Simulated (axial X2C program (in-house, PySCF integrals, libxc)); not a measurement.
# McS: properties at the nuclei

Wanted for McS: properties at the nuclei, at the two-component level.

Program: an in-house X2C program for linear molecules on PySCF integrals. Level of theory: two-component X2C with atomic mean-field terms, Mc dyall-cv3z, S dyall-av3z. These are calculated values, not measurements.

### Step 1. The job

Contents of task.json:

```json
{"zs": [115, 16], "q": 0, "bas": ["dyall-cv3z", "dyall-av3z"], "r0": 2.56, "levels": ["PBE0", "HF", "B3LYP", "r2SCAN", "TPSSh"], "nst": 3}
```

Keys: zs atomic numbers; q charge; bas basis sets; r0 starting distance in Å; levels methods (HF also brings MP2); nst determinants followed.

The run is started by

```
> python soeom_b.py task.json out
```

Nuclei are Gaussian, cores are contracted, and the Gaunt term is on.

### Step 2. Expectation values, lowest determinant

R = 2.674 Å. State: Ω = 1/2 (excess of +ω over −ω: ω = 1/2).

Output of the PBE0 run:

```text
two-component X2C + atomic mean field  PBE0
basis functions 244  fitting functions 1224  grid points 5083
iter        total energy     max residual
   1     -51269.666073464     5.53e-06
   2     -51269.666073466     3.67e-06
converged
one-electron -69328.89099761  Coulomb 18554.54422935  exact exchange -193.04910104  xc functional -597.56248130  nuclear repulsion 364.13091552  atomic mean-field constant -68.83863838
```

The highest occupied spinor is 89% S p, 8% Mc p.

| level | Eeff magnitude (GV/cm) | Ws magnitude Mc (kHz) | A∥/gI Mc (MHz) | qzz Mc (a.u.) | A∥/gI S (MHz) | qzz S (a.u.) | μ (D) |
| --- | --- | --- | --- | --- | --- | --- | --- |
| PBE0 | 137 | 722 | 7040 | 11.67 | 625 | 0.09 | -5.76 |
| HF | 38.4 | 186 | 3650 | 14.65 | 412 | 0.34 | -6.94 |
| B3LYP | 142 | 747 | 7150 | 11.04 | 619 | 0.12 | -5.59 |
| r2SCAN | 179 | 939 | 11300 | 11.25 | 541 | 0.12 | -5.60 |
| TPSSh | 170 | 894 | 9040 | 10.95 | 582 | 0.14 | -5.69 |

Eeff is the effective electric field on the electron dipole moment in this Ω state and Ws the scalar–pseudoscalar constant (defined with the proton number Z and per Ω); A∥ is the parallel hyperfine constant, which follows by multiplying with the nuclear g factor gI = μI/(I μN); qzz is the electric field gradient, eQq0 = 234.96 MHz × Q/barn × qzz; μ is positive if S is the positive end. The operators were transformed with the bare-nucleus X2C matrices.

### Step 3. Expectation values, a higher determinant

R = 2.674 Å. State: Ω = 3/2 (excess of +ω over −ω: ω = 3/2), 0.41 eV above the lowest in the PBE0 search for states (made at or near this distance, with looser thresholds).

Output of the PBE0 run:

```text
two-component X2C + atomic mean field  PBE0
basis functions 244  fitting functions 1224  grid points 5083
iter        total energy     max residual
   1     -51269.651114347     1.69e-05
   2     -51269.651114355     2.05e-05
   3     -51269.651114370     3.04e-06
   4     -51269.651114370     1.60e-06
converged
one-electron -69329.60451874  Coulomb 18555.29557686  exact exchange -193.05643988  xc functional -597.57800975  nuclear repulsion 364.13091552  atomic mean-field constant -68.83863838
```

The highest occupied spinor is 82% S p, 11% Mc p, 3% Mc d.

| level | Eeff magnitude (GV/cm) | Ws magnitude Mc (kHz) | A∥/gI Mc (MHz) | qzz Mc (a.u.) | A∥/gI S (MHz) | qzz S (a.u.) | μ (D) |
| --- | --- | --- | --- | --- | --- | --- | --- |
| PBE0 | 25.6 | 45.4 | 223 | 15.75 | 210 | -0.77 | -5.64 |
| HF | 66 | 119 | 410 | 19.90 | 215 | -0.95 | -6.70 |
| B3LYP | 23.6 | 41.6 | 216 | 15.12 | 218 | -0.79 | -5.47 |
| r2SCAN | 27.1 | 47.9 | 296 | 16.37 | 225 | -0.84 | -5.49 |
| TPSSh | 22 | 38.8 | 190 | 15.68 | 217 | -0.81 | -5.56 |

### Step 4. Expectation values, a higher determinant

R = 2.674 Å. State: Ω = 3/2 (excess of +ω over −ω: ω = 3/2), 2.42 eV above the lowest in the PBE0 search for states (made at or near this distance, with looser thresholds).

Output of the PBE0 run:

```text
two-component X2C + atomic mean field  PBE0
basis functions 244  fitting functions 1224  grid points 5083
iter        total energy     max residual
   1     -51269.577077262     1.25e-05
   2     -51269.577077276     6.51e-06
   3     -51269.577077280     6.24e-06
   4     -51269.577077284     1.67e-06
   5     -51269.577077285     4.03e-07
converged
one-electron -69327.69996165  Coulomb 18553.39086581  exact exchange -193.03815566  xc functional -597.52210292  nuclear repulsion 364.13091552  atomic mean-field constant -68.83863838
```

The highest occupied spinor is 84% Mc p, 7% S p, 6% S d.

| level | Eeff magnitude (GV/cm) | Ws magnitude Mc (kHz) | A∥/gI Mc (MHz) | qzz Mc (a.u.) | A∥/gI S (MHz) | qzz S (a.u.) | μ (D) |
| --- | --- | --- | --- | --- | --- | --- | --- |
| PBE0 | 413 | 732 | -8000 | 3.66 | 260 | 1.60 | -1.47 |
| HF | 357 | 633 | -11100 | 7.83 | 292 | 1.72 | -0.18 |
| B3LYP | 368 | 653 | -6180 | 3.44 | 233 | 1.70 | -1.53 |
| r2SCAN | 340 | 601 | -8570 | 2.47 | 221 | 1.51 | -1.90 |
| TPSSh | 359 | 637 | -6890 | 3.03 | 221 | 1.64 | -1.80 |

### Step 5. What came out

```
                                        quantity                                    value
                              lowest determinant  Ω = 1/2 (excess of +ω over −ω: ω = 1/2)
                    Eeff magnitude (GV/cm), PBE0                                      137
                     Ws magnitude Mc (kHz), PBE0                                      722
                            A∥/gI Mc (MHz), PBE0                                     7040
                             qzz Mc (a.u.), PBE0                                    11.67
                              higher determinant  Ω = 3/2 (excess of +ω over −ω: ω = 3/2)
Eeff magnitude (GV/cm), PBE0, higher determinant                                     25.6
 Ws magnitude Mc (kHz), PBE0, higher determinant                                     45.4
        A∥/gI Mc (MHz), PBE0, higher determinant                                      223
         qzz Mc (a.u.), PBE0, higher determinant                                    15.75
                              higher determinant  Ω = 3/2 (excess of +ω over −ω: ω = 3/2)
Eeff magnitude (GV/cm), PBE0, higher determinant                                      413
 Ws magnitude Mc (kHz), PBE0, higher determinant                                      732
        A∥/gI Mc (MHz), PBE0, higher determinant                                    -8000
         qzz Mc (a.u.), PBE0, higher determinant                                     3.66
```

What this shows: In the first state, the effective field runs from 38.4 to 179 GV/cm over the mean-field levels, so the levels don't agree on it. The expectation values come from single determinants, which for open shells can mix terms of unlike spin or miss the lowest Ω, so a determinant need not be a state. Eeff is the effective electric field on the electron dipole moment in this Ω state and Ws the scalar–pseudoscalar constant (defined with the proton number Z and per Ω); A∥ is the parallel hyperfine constant, which follows by multiplying with the nuclear g factor gI = μI/(I μN); qzz is the electric field gradient, eQq0 = 234.96 MHz × Q/barn × qzz; μ is positive if S is the positive end. The operators were transformed with the bare-nucleus X2C matrices.

Timing: 3 timed runs behind this (inputs of 2 atoms) needed 7.4 to 9.1 s of wall time each, on one thread of Arm Neoverse V1. The hosts were shared with other jobs, which can slow a run.
